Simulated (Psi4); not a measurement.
# M06-2X/cc-pVQZ (density fitting, sweep point 6) run of C3H4AlF (SMILES C#[C][Al]([CH3])[F])

What is the energy change on altering one bond length of C3H4AlF at M06-2X/cc-pVQZ (density fitting, sweep point 6)? 

The calculation is run with Psi4 1.11.

**1. Starting point**

C3H4AlF: 9 atoms, total charge 0, spin state singlet. As SMILES, `C#[C][Al]([CH3])[F]`. The shape is that of a PBE0-D4/def2-TZVP optimisation.

Bond lengths: C1–C2 1.210 Å, C2–Al3 1.900 Å, Al3–C4 1.931 Å, Al3–F5 1.650 Å, C1–H6 1.067 Å, C4–H7 1.094 Å, C4–H8 1.094 Å, C4–H9 1.092 Å. Some angles: C1–C2–Al3 177.8°, C2–Al3–C4 124.6°, C2–Al3–F5 116.1°, C4–Al3–F5 119.2°, C2–C1–H6 179.6°, Al3–C4–H7 110.8°, Al3–C4–H8 110.9°, Al3–C4–H9 112.0°, H7–C4–H8 106.6°, H7–C4–H9 108.1°.

**2. The energy at M06-2X/cc-pVQZ (density fitting, sweep point 6)**

job.dat reads:

```
memory 1600 MB

molecule geom {
  C      0.214800     2.769900     0.344200
  C      0.305500     1.631300    -0.055000
  Al     0.406600    -0.178300    -0.626600
  C     -0.438400    -1.662200     0.274100
  F      1.286200    -0.460300    -1.993400
  H      0.139200     3.776200     0.690400
  H     -1.159600    -2.156900    -0.383600
  H      0.298900    -2.419800     0.555700
  H     -0.964600    -1.346100     1.177300
  symmetry c1
}

set globals {
  basis cc-pVQZ
  puream true
  scf_type df
  dft_radial_points 99
  dft_spherical_points 590
}

e_tot, wfn = energy('m06-2x', return_wfn=True)
```

Command:

```
$ psi4 -i job.dat -o job.out -n 1
```

job.out:

```text
[...]
  Running in c1 symmetry.
[...]
  Nuclear repulsion =  179.125009427369434
[...]
  Multiplicity = 1
[...]
  Nalpha       = 22
  Nbeta        = 22
[...]
    Number of basis functions: 399
[...]
   @DF-RKS iter   1:  -458.64207597929618   -9.57552e-01   2.39597e-03 DIIS/ADIIS
[...]
   @DF-RKS iter   8:  -459.04493845405045   -4.91098e-07   9.02291e-07 DIIS
[...]
    Orbital Energies [Eh]
    ---------------------
    Doubly Occupied:
       1A    -56.869450     2A    -25.195814     3A    -10.549233
       4A    -10.523165     5A    -10.519296     6A     -4.394419
       7A     -2.901193     8A     -2.896853     9A     -2.895327
      10A     -1.282264    11A     -0.842682    12A     -0.781503
      13A     -0.622795    14A     -0.554873    15A     -0.505905
      16A     -0.500128    17A     -0.479219    18A     -0.469018
      19A     -0.465527    20A     -0.374537    21A     -0.357683
      22A     -0.352425
[...]
  @DF-RKS Final Energy:  -459.04493845405045
   => Energetics <=
    Nuclear Repulsion Energy =            179.1250094273694344
    One-Electron Energy =                -989.2736654005551600
    Two-Electron Energy =                 373.5246351321421230
    DFT Exchange-Correlation Energy =     -22.4209176130069210
    Empirical Dispersion Energy =           0.0000000000000000
    VV10 Nonlocal Energy =                  0.0000000000000000
    Total Energy =                       -459.0449384540504525
[...]
 Multipole Moments:
 ------------------------------------------------------------------------------------
     Multipole            Electronic (a.u.)      Nuclear  (a.u.)        Total (a.u.)
 ------------------------------------------------------------------------------------
 L = 1.  Multiply by 2.5417464519 to convert [e a0] to [Debye]
 Dipole X            :          3.4943226           -3.9289762           -0.4346536
 Dipole Y            :          1.8611648           -1.7874409            0.0737239
 Dipole Z            :         -4.7184104            5.3780094            0.6595990
 Magnitude           :                                                    0.7933662
[...]
```

It took 4.1 min on 1 thread of Intel Xeon at 2.60GHz (Ice Lake), shared host; peak memory 1.5 GiB.

**3. The distorted shape**

input.inp reads:

```
memory 1600 MB

molecule system {
  C     -0.225009     2.910903     1.027614
  C     -0.134309     1.772303     0.628414
  Al    -0.033209    -0.037297     0.056814
  C     -0.878209    -1.521197     0.957514
  F      1.286200    -0.460300    -1.993400
  H     -0.300609     3.917203     1.373814
  H     -1.599409    -2.015897     0.299814
  H     -0.140909    -2.278797     1.239114
  H     -1.404409    -1.205097     1.860714
  symmetry c1
}

set puream true
set scf_type df
set dft_radial_points 99
set dft_spherical_points 590

energy("m06-2x/cc-pVQZ")
```

Command:

```
$ psi4 input.inp input.out -n 1
```

input.out:

```text
[...]
  Running in c1 symmetry.
[...]
  Nuclear repulsion =  161.409170252169702
[...]
  Multiplicity = 1
[...]
  Nalpha       = 22
  Nbeta        = 22
[...]
    Number of basis functions: 399
[...]
   @DF-RKS iter   1:  -458.48157696661281   -1.05138e+00   2.49745e-03 DIIS/ADIIS
[...]
   @DF-RKS iter  10:  -458.92688834738021   -1.23789e-07   1.72239e-07 DIIS
[...]
    Orbital Energies [Eh]
    ---------------------
    Doubly Occupied:
       1A    -56.951996     2A    -25.103835     3A    -10.577155
       4A    -10.554031     5A    -10.551379     6A     -4.466374
       7A     -2.972396     8A     -2.968250     9A     -2.966508
      10A     -1.141634    11A     -0.867922    12A     -0.811750
      13A     -0.645791    14A     -0.533091    15A     -0.500500
      16A     -0.498209    17A     -0.417923    18A     -0.388153
      19A     -0.382986    20A     -0.373695    21A     -0.373050
      22A     -0.370637
[...]
  @DF-RKS Final Energy:  -458.92688834738021
   => Energetics <=
    Nuclear Repulsion Energy =            161.4091702521697016
    One-Electron Energy =                -953.5027813742244689
    Two-Electron Energy =                 355.5172190802030059
    DFT Exchange-Correlation Energy =     -22.3504963055284342
    Empirical Dispersion Energy =           0.0000000000000000
    VV10 Nonlocal Energy =                  0.0000000000000000
    Total Energy =                       -458.9268883473802134
[...]
 Multipole Moments:
 ------------------------------------------------------------------------------------
     Multipole            Electronic (a.u.)      Nuclear  (a.u.)        Total (a.u.)
 ------------------------------------------------------------------------------------
 L = 1.  Multiply by 2.5417464519 to convert [e a0] to [Debye]
 Dipole X            :          3.2006933           -4.5264198           -1.3257265
 Dipole Y            :          1.9969324           -1.5959002            0.4010323
 Dipole Z            :         -4.2529441            6.3063699            2.0534258
 Magnitude           :                                                    2.4768801
[...]
```

It took 4.9 min on 1 thread of Intel Xeon at 2.60GHz (Ice Lake), shared host; peak memory 1.5 GiB.

**4. Summary of results**

Level: M06-2X/cc-pVQZ (density fitting, sweep point 6).

| quantity | value |
| --- | --- |
| first shape: total energy | -459.04494 Eh |
| first shape: dipole moment | 2.02 D |
| first shape: HOMO energy | -9.59 eV |
| first shape: LUMO energy | -0.66 eV |
| first shape: HOMO–LUMO gap | 8.93 eV |
| distorted shape: total energy | -458.92689 Eh |
| distorted shape: dipole moment | 6.30 D |
| distorted shape: HOMO energy | -10.09 eV |
| distorted shape: LUMO energy | -1.66 eV |
| distorted shape: HOMO–LUMO gap | 8.42 eV |
| energy change with the Al3–F5 bond stretched from 1.650 to 2.474 Å | 3.212 eV |

In words: With the Al3–F5 bond stretched from 1.650 to 2.474 Å the energy rises by 3.21 eV (74 kcal/mol). The first shape isn't relaxed at this level, so the change isn't measured from a minimum.
